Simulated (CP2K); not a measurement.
**InNH4 (SMILES [NH2][InH2]): PBE/TZV2P-MOLOPT-PBE-GTH (core potential)**

What is the vertical singlet–triplet gap of InNH4 at PBE/TZV2P-MOLOPT-PBE-GTH (core potential)? 

The calculation is run with CP2K 2026.2.

**1. The structure to begin with**

InNH4: 6 atoms, total charge 0, spin state singlet. SMILES: `[NH2][InH2]`. Geometry: relaxed at PBE0-D4/def2-TZVP.

Bond lengths: N1–In2 2.007 Å, N1–H3 1.006 Å, N1–H4 1.006 Å, In2–H5 1.712 Å, In2–H6 1.712 Å. Angles: N1–In2–H5 115.0°, N1–In2–H6 115.0°, In2–N1–H3 124.3°, In2–N1–H4 124.3°, H5–In2–H6 130.0°, H3–N1–H4 111.3°.

**2. The energy at PBE/TZV2P-MOLOPT-PBE-GTH (core potential)**

run.inp reads:

```
&GLOBAL
   PROJECT run
   RUN_TYPE ENERGY
   PRINT_LEVEL MEDIUM
&END
&FORCE_EVAL
   METHOD Quickstep
   &DFT
      BASIS_SET_FILE_NAME BASIS_MOLOPT_UZH
      POTENTIAL_FILE_NAME POTENTIAL_UZH
      &QS
         METHOD GPW
         EPS_DEFAULT 1.0E-10
      &END
      &MGRID
         CUTOFF 400
         REL_CUTOFF 50
         NGRIDS 4
      &END
      &POISSON
         PERIODIC NONE
         POISSON_SOLVER MULTIPOLE
      &END
      &SCF
         SCF_GUESS ATOMIC
         EPS_SCF 1.0E-06
         MAX_SCF 100
         ADDED_MOS 3
         &DIAGONALIZATION
            ALGORITHM STANDARD
         &END
         &MIXING
            METHOD PULAY_MIXING
            ALPHA 0.3
            NBUFFER 4
         &END
      &END
      &XC
         &XC_FUNCTIONAL PBE
         &END
      &END
      &PRINT
         &MOMENTS
            PERIODIC F
            REFERENCE COM
            MAX_MOMENT 1
         &END
         &MO ON
            ENERGIES T
            OCCUPATION_NUMBERS T
            NDIGITS 6
            &EACH
               QS_SCF 0
            &END
            ADD_LAST NUMERIC
         &END
         &HIRSHFELD OFF
         &END
      &END
   &END
   &SUBSYS
      &CELL
         ABC 8.7 10.5 9.6
         PERIODIC NONE
      &END
      &COORD
         SCALED T
         N    0.47071839   0.39457143   0.51207292
         In   0.49227011   0.58470476   0.50322917
         H    0.41258046   0.34767619   0.58673958
         H    0.51716667   0.33392381   0.44270833
         H    0.59769540   0.64038095   0.36547917
         H    0.40230460   0.66607619   0.63452083
      &END
      &KIND N
         BASIS_SET TZV2P-MOLOPT-PBE-GTH-q5
         POTENTIAL GTH-PBE-q5
      &END
      &KIND In
         BASIS_SET TZV2P-MOLOPT-PBE-GTH-q13
         POTENTIAL GTH-PBE-q13
      &END
      &KIND H
         BASIS_SET TZV2P-MOLOPT-PBE-GTH-q1
         POTENTIAL GTH-PBE-q1
      &END
   &END
&END
```

Launch:

```console
OMP_NUM_THREADS=1 cp2k.psmp -i run.inp > run.out 2>&1
```

Standard output:

```text
CP2K| version string:                                       CP2K version 2026.2
[...]
 GLOBAL| Method name                                                        CP2K
[...]
 GLOBAL| Run type                                                         ENERGY
[...]
 DFT| Spin restricted Kohn-Sham (RKS) calculation                            RKS
 DFT| Multiplicity                                                             1
[...]
 DFT| Charge                                                                   0
[...]
 FUNCTIONAL| PBE:
 QS| Method:                                                                 GPW
[...]
 QS| Density cutoff [a.u.]:                                                200.0
[...]
 QS| Relative density cutoff [a.u.]:                                        25.0
[...]
                             - Atoms:                                          6
[...]
                             - Spherical basis functions:                    126
[...]
 Number of electrons:                                                         22
[...]
     1 NoMix/Diag. 0.30E+00    0.9     1.35427086       -68.2440871856 -6.82E+01
[...]
    21 Pulay/Diag. 0.30E+00    1.0     0.00000087       -68.5718905636 -6.38E-07
  *** SCF run converged in    21 steps ***
[...]
  Overlap energy of the core charge distribution:               0.00000033203586
  Self energy of the core charge distribution:               -120.43498373063112
  Core Hamiltonian energy:                                     37.40970196731585
  Hartree energy:                                              25.79686193277643
  Exchange-correlation energy:                                -11.34347106512917
  Total energy:                                               -68.57189056363215
[...]
                     Mulliken Population Analysis
 #  Atom  Element  Kind  Atomic population                           Net charge
       1     N        1          5.484719                             -0.484719
       2     In       2         12.465349                              0.534651
       3     H        3          0.908328                              0.091672
       4     H        3          0.908239                              0.091761
       5     H        3          1.116560                             -0.116560
       6     H        3          1.116806                             -0.116806
 # Total charge                             22.000000                 -0.000000
[...]
  Dipole moment [Debye]
    X= -0.4406451E-01 Y= -0.5578835E+00 Z=  0.2585685E-01  Total=      0.5602181
 ENERGY| Total FORCE_EVAL ( QS ) energy [hartree]            -68.571890563632152
[...]
```

Wall time 24 s (1 thread of Intel Xeon 6975P-C (Granite Rapids), shared host); peak memory 1 GiB.

**3. The triplet at the same level**

gas.inp reads:

```
&global
   project_name gas
   run_type ENERGY
   print_level MEDIUM
&end
&force_eval
   method QS
   &dft
      basis_set_file_name BASIS_MOLOPT_UZH
      potential_file_name POTENTIAL_UZH
      multiplicity 3
      lsd T
      # Quickstep
      &qs
         method GPW
         eps_default 1.0E-10
      &end
      # real-space grids
      &mgrid
         cutoff 400
         rel_cutoff 50
         ngrids 4
      &end
      &poisson
         periodic NONE
         poisson_solver MULTIPOLE
      &end
      &scf
         scf_guess ATOMIC
         eps_scf 1.0E-05
         max_scf 40
         &ot
            minimizer DIIS
            preconditioner FULL_ALL
         &end
         &outer_scf
            eps_scf 1.0E-05
            max_scf 2
         &end
      &end
      # exchange and correlation
      &xc
         &xc_functional PBE
         &end
      &end
      &print
         &moments
            periodic F
            reference COM
            max_moment 1
         &end
         &mo_cubes
            nlumo 2
            nhomo -1
            write_cube F
         &end
         &hirshfeld OFF
         &end
      &end
   &end
   # structure
   &subsys
      &cell
         abc 8.7 10.5 9.6
         periodic NONE
      &end
      &coord
         N     -0.092200    -1.060500     0.036600
         In     0.095300     0.935900    -0.048300
         H     -0.598000    -1.552900     0.753400
         H      0.311900    -1.697300    -0.629300
         H      1.012500     1.520500    -1.370700
         H     -0.687400     1.790300     1.212100
      &end
      &topology
         &center_coordinates
         &end
      &end
      &kind N
         basis_set TZV2P-MOLOPT-PBE-GTH-q5
         potential GTH-PBE-q5
      &end
      &kind In
         basis_set TZV2P-MOLOPT-PBE-GTH-q13
         potential GTH-PBE-q13
      &end
      &kind H
         basis_set TZV2P-MOLOPT-PBE-GTH-q1
         potential GTH-PBE-q1
      &end
   &end
&end
```

Launch:

```console
OMP_NUM_THREADS=1 cp2k.psmp -i gas.inp -o gas.out
```

Standard output, shortened:

```text
CP2K| version string:                                       CP2K version 2026.2
[...]
 GLOBAL| Method name                                                        CP2K
[...]
 GLOBAL| Run type                                                         ENERGY
[...]
 DFT| Spin unrestricted (spin-polarized) Kohn-Sham calculation               UKS
 DFT| Multiplicity                                                             3
[...]
 DFT| Charge                                                                   0
[...]
 FUNCTIONAL| PBE:
 QS| Method:                                                                 GPW
[...]
 QS| Density cutoff [a.u.]:                                                200.0
[...]
 QS| Relative density cutoff [a.u.]:                                        25.0
[...]
                             - Atoms:                                          6
[...]
                             - Spherical basis functions:                    126
[...]
 Number of electrons:                                                         12
[...]
     1 OT DIIS     0.15E+00    1.6     0.05397363       -67.3602785235 -6.74E+01
[...]
    20 OT DIIS     0.15E+00    1.5     0.00000810       -68.4150996550 -9.35E-08
  *** SCF run converged in    20 steps ***
[...]
  Overlap energy of the core charge distribution:               0.00000033203589
  Self energy of the core charge distribution:               -120.43498373063112
  Core Hamiltonian energy:                                     37.41457020552022
  Hartree energy:                                              25.88682363104283
  Exchange-correlation energy:                                -11.28151009294252
  Total energy:                                               -68.41509965497470
[...]
                     Mulliken Population Analysis
 #  Atom  Element  Kind  Atomic population (alpha,beta) Net charge  Spin moment
       1     N        1         2.937073     2.207675    -0.144747     0.729398
       2     In       2         7.053562     5.960076    -0.013638     1.093487
       3     H        3         0.440178     0.424514     0.135308     0.015664
       4     H        3         0.440224     0.424580     0.135196     0.015644
[...]
  Dipole moment [Debye]
    X= -0.4720925E+00 Y= -0.4812955E+01 Z=  0.1934393E+00  Total=      4.8399203
[...]
 HOMO - LUMO gap [eV] :    0.016670
 ENERGY| Total FORCE_EVAL ( QS ) energy [hartree]            -68.415099654974696
[...]
```

Run time: 36 s. Hardware: 1 thread of Intel Xeon 6975P-C (Granite Rapids), shared host; peak memory 0.94 GiB.

**4. Outcome**

At PBE/TZV2P-MOLOPT-PBE-GTH (core potential):

| quantity | value |
| --- | --- |
| singlet: total energy | -68.57189 Eh |
| singlet: dipole moment | 0.56 D |
| singlet: HOMO energy | -5.71 eV |
| singlet: LUMO energy | -1.80 eV |
| singlet: HOMO–LUMO gap | 3.91 eV |
| triplet: total energy | -68.41510 Eh |
| triplet: dipole moment | 4.84 D |
| triplet: HOMO energy (highest over α and β) | -2.28 eV |
| triplet: ⟨S²⟩ | 2.005 |
| vertical energy of the triplet above the singlet | 4.266 eV |

At this shape the triplet lies 4.27 eV (412 kJ/mol) above the singlet.
